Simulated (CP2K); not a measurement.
**MNDO run of SiHSClF (SMILES F[Si](S)Cl)**

What is the vertical doublet–quartet gap of SiHSClF at MNDO? 

The calculation is run with CP2K 2026.2.

4 further runs of the same task are left out: 4 set aside as unsound or not needed.

### 1 The system as given

SiHSClF has 5 atoms, charge 0, and is taken as a doublet. As SMILES, `F[Si](S)Cl`. The shape is that of a PBE0-D4/def2-TZVP optimisation. This is one conformer, not always the lowest.

Bond lengths: F1–Si2 1.595 Å, Si2–S3 2.126 Å, Si2–Cl4 2.048 Å, S3–H5 1.348 Å. Angles: F1–Si2–S3 109.9°, F1–Si2–Cl4 105.6°, S3–Si2–Cl4 112.7°, Si2–S3–H5 93.2°.

### 2 Energy and gradient at MNDO

molecule.xyz

```xyz
5

F      1.365900     0.779800    -0.805000
Si     0.179200    -0.285900    -0.810900
S     -1.537100     0.537800     0.134500
Cl     0.909900    -1.928000     0.170400
H     -0.867900     0.822600     1.269700
```

job.inp

```
&GLOBAL
  PROJECT job
  RUN_TYPE ENERGY_FORCE
  PRINT_LEVEL MEDIUM
&END

&FORCE_EVAL
  METHOD QS
  &DFT
    CHARGE 0
    MULTIPLICITY 2
    UKS T
    &QS
      METHOD MNDO
      EPS_DEFAULT 1.0E-10
      &SE
        &COULOMB
          CUTOFF [angstrom] 50
          RC_RANGE [angstrom] 0
        &END
        &EXCHANGE
          CUTOFF [angstrom] 50
          RC_RANGE [angstrom] 0
        &END
      &END
    &END
    &POISSON
      PERIODIC NONE
      POISSON_SOLVER ANALYTIC
    &END
    &SCF
      SCF_GUESS ATOMIC
      EPS_SCF 1.0E-07
      MAX_SCF 80
      ADDED_MOS 2
      &DIAGONALIZATION
        ALGORITHM STANDARD
      &END
      &MIXING
        METHOD DIRECT_P_MIXING
        ALPHA 0.4
      &END
    &END
    &PRINT
      &MOMENTS
        PERIODIC F
        REFERENCE COM
        MAX_MOMENT 1
      &END
      &MO ON
        ENERGIES T
        OCCUPATION_NUMBERS T
        NDIGITS 6
        &EACH
          QS_SCF 0
        &END
        ADD_LAST NUMERIC
      &END
      &HIRSHFELD OFF
      &END
    &END
  &END
  &SUBSYS
    &CELL
      ABC [angstrom] 18.9 18.8 18.1
      PERIODIC NONE
    &END
    &TOPOLOGY
      COORD_FILE_NAME molecule.xyz
      COORD_FILE_FORMAT XYZ
      &CENTER_COORDINATES
      &END
    &END
  &END
  &PRINT
    &FORCES ON
    &END
  &END
&END
```

Launch:

```
$ OMP_NUM_THREADS=1 cp2k.psmp -i job.inp -o job.out
```

The log of the run (excerpt; [...] marks lines left out):

```text
CP2K| version string:                                       CP2K version 2026.2
[...]
 GLOBAL| Method name                                                        CP2K
[...]
 GLOBAL| Run type                                                   ENERGY_FORCE
[...]
                             - Atoms:                                          5
[...]
                             - Spherical basis functions:                     17
[...]
 Number of electrons:                                                         13
[...]
     1 P_Mix/Diag. 0.40E+00    0.0     0.45157866       -40.0401791109 -4.00E+01
[...]
    31 DIIS/Diag.  0.61E-07    0.0     0.00000010       -42.8806569134 -4.26E-14
  *** SCF run converged in    31 steps ***
  Core-core repulsion energy [eV]:                           1243.17295558666660
  Core Hamiltonian energy [eV]:                             -1984.07998689252918
  Two-electron integral energy [eV]:                         -851.86996797031509
  Electronic energy [eV]:                                   -2410.01497087768666
  Total energy [eV]:                                        -1166.84201529101983
  Atomic reference energy [eV]:                              1162.47477670602439
  Heat of formation [kcal/mol]:                              -100.71092226191047
[...]
 SE_DIPOLE| Moment [Debye]          0.04319047      -0.70024357       1.56106793
 SE_DIPOLE| Derivative [a.u.]       0.00000000       0.00000000       0.00000000
 ENERGY| Total FORCE_EVAL ( QS ) energy [hartree]            -42.880656913370601
 FORCES| Atomic forces [hartree/bohr]
 FORCES|   Atom     x               y               z               |f|
 FORCES|      1 -1.56926602E-02 -1.11722188E-02 -5.38138742E-03   2.00009346E-02
 FORCES|      2 -1.53006459E-03  3.29569746E-02  4.55819286E-03   3.33058613E-02
 FORCES|      3  3.52093549E-02 -3.09265485E-03  1.55003373E-02   3.85943473E-02
 FORCES|      4  3.54913601E-03 -1.63373370E-02  5.33845023E-03   1.75500426E-02
 FORCES|      5 -2.15357661E-02 -2.35476403E-03 -2.00155930E-02   2.94950521E-02
 FORCES| Sum     6.66133815E-16  0.00000000E+00  1.11022302E-16
 FORCES| Total atomic force                                       6.75322301E-16
[...]
```

It took 0.97 s on 1 thread of AMD EPYC 7B13 (Zen 3), shared host; peak memory 0.18 GiB.

### 3 The quartet at the same level

molecule.xyz is that of step 2.

qs.inp

```
&GLOBAL
   PROJECT qs
   RUN_TYPE ENERGY_FORCE
   PRINT_LEVEL MEDIUM
&END GLOBAL
&FORCE_EVAL
   METHOD Quickstep
   &DFT
      MULTIPLICITY 4
      UKS T
      &QS
         METHOD MNDO
         EPS_DEFAULT 1.0E-10
         &SE
            &COULOMB
               CUTOFF [angstrom] 50
               RC_RANGE [angstrom] 0
            &END COULOMB
            &EXCHANGE
               CUTOFF [angstrom] 50
               RC_RANGE [angstrom] 0
            &END EXCHANGE
         &END SE
      &END QS
      &POISSON
         PERIODIC NONE
         POISSON_SOLVER ANALYTIC
      &END POISSON
      &SCF
         SCF_GUESS ATOMIC
         EPS_SCF 1.0E-07
         MAX_SCF 50
         &OT
            MINIMIZER DIIS
            PRECONDITIONER FULL_ALL
         &END OT
         &OUTER_SCF
            EPS_SCF 1.0E-07
            MAX_SCF 10
         &END OUTER_SCF
      &END SCF
      &PRINT
         &MOMENTS
            PERIODIC F
            REFERENCE COM
            MAX_MOMENT 1
         &END MOMENTS
         &MO_CUBES
            NLUMO 3
            NHOMO -1
            WRITE_CUBE F
         &END MO_CUBES
         &HIRSHFELD OFF
         &END HIRSHFELD
      &END PRINT
   &END DFT
   &SUBSYS
      &CELL
         ABC 18.9 18.8 18.1
         PERIODIC NONE
      &END CELL
      &TOPOLOGY
         COORD_FILE_NAME molecule.xyz
         COORD_FILE_FORMAT XYZ
         &CENTER_COORDINATES
         &END CENTER_COORDINATES
      &END TOPOLOGY
   &END SUBSYS
   &PRINT
      &FORCES ON
      &END FORCES
   &END PRINT
&END FORCE_EVAL
```

Launch:

```
$ OMP_NUM_THREADS=1 cp2k.psmp -i qs.inp > qs.out 2>&1
```

The log of the run (excerpt; [...] marks lines left out):

```text
CP2K| version string:                                       CP2K version 2026.2
[...]
 GLOBAL| Method name                                                        CP2K
[...]
 GLOBAL| Run type                                                   ENERGY_FORCE
[...]
                             - Atoms:                                          5
[...]
                             - Spherical basis functions:                     17
[...]
 Number of electrons:                                                         14
[...]
     1 OT DIIS     0.15E+00    0.0     0.18855254       -40.0350798025 -4.00E+01
[...]
    10 OT DIIS     0.15E+00    0.0     0.00000009       -42.7886523902 -7.89E-13
  *** SCF run converged in    10 steps ***
  Core-core repulsion energy [eV]:                           1243.17295558666660
  Core Hamiltonian energy [eV]:                             -1960.88703742527264
  Two-electron integral energy [eV]:                         -893.24872611248952
  Electronic energy [eV]:                                   -2407.51140048151728
  Total energy [eV]:                                        -1164.33844489485068
  Atomic reference energy [eV]:                              1162.47477670602439
  Heat of formation [kcal/mol]:                               -42.97721281629256
[...]
 SE_DIPOLE| Moment [Debye]          4.20825860      -2.35271342      -0.32536809
 SE_DIPOLE| Derivative [a.u.]       0.00000000       0.00000000       0.00000000
 *** WARNING in qs_scf_post_se.F:140 :: Printing of MO cube files not ***
 *** implemented for Semi-Empirical method.                           ***
 ENERGY| Total FORCE_EVAL ( QS ) energy [hartree]            -42.788652390215319
 FORCES| Atomic forces [hartree/bohr]
 FORCES|   Atom     x               y               z               |f|
 FORCES|      1 -8.61865695E-03 -4.37744097E-03 -1.00576413E-02   1.39498884E-02
 FORCES|      2  2.32371859E-02  1.59101866E-02  1.39775116E-04   2.81623931E-02
 FORCES|      3  2.08763045E-03  8.36988105E-03  2.51547023E-02   2.65927087E-02
 FORCES|      4  9.72720036E-04 -1.68408914E-02  2.95233197E-03   1.71253634E-02
 FORCES|      5 -1.76788795E-02 -3.06173528E-03 -1.81891681E-02   2.55492238E-02
 FORCES| Sum    -4.71844785E-16  3.33066907E-16  2.77555756E-16
 FORCES| Total atomic force                                       6.40787222E-16
[...]
```

It took 2 s on 1 thread of AMD EPYC 7B13 (Zen 3), shared host; peak memory 0.19 GiB.

### 4 Summary of results

Level: MNDO.

| quantity | value |
| --- | --- |
| doublet: total energy | -42.88066 Eh |
| doublet: dipole moment | 1.71 D |
| doublet: HOMO energy (highest over α and β) | -9.68 eV |
| doublet: LUMO energy (lowest over α and β) | -1.74 eV |
| doublet: heat of formation at this unrelaxed shape | -100.7 kcal/mol |
| doublet: largest force on an atom | 1.985 eV/Å |
| quartet: total energy | -42.78865 Eh |
| quartet: dipole moment | 4.83 D |
| quartet: heat of formation at this unrelaxed shape | -43.0 kcal/mol |
| quartet: largest force on an atom | 1.448 eV/Å |
| vertical energy of the quartet above the doublet | 2.504 eV |

**Reading.** At this shape the quartet lies 2.50 eV (242 kJ/mol) above the doublet. The largest force (doublet) is 1.98 eV/Å: the shape isn't a stationary point for this species at this level.
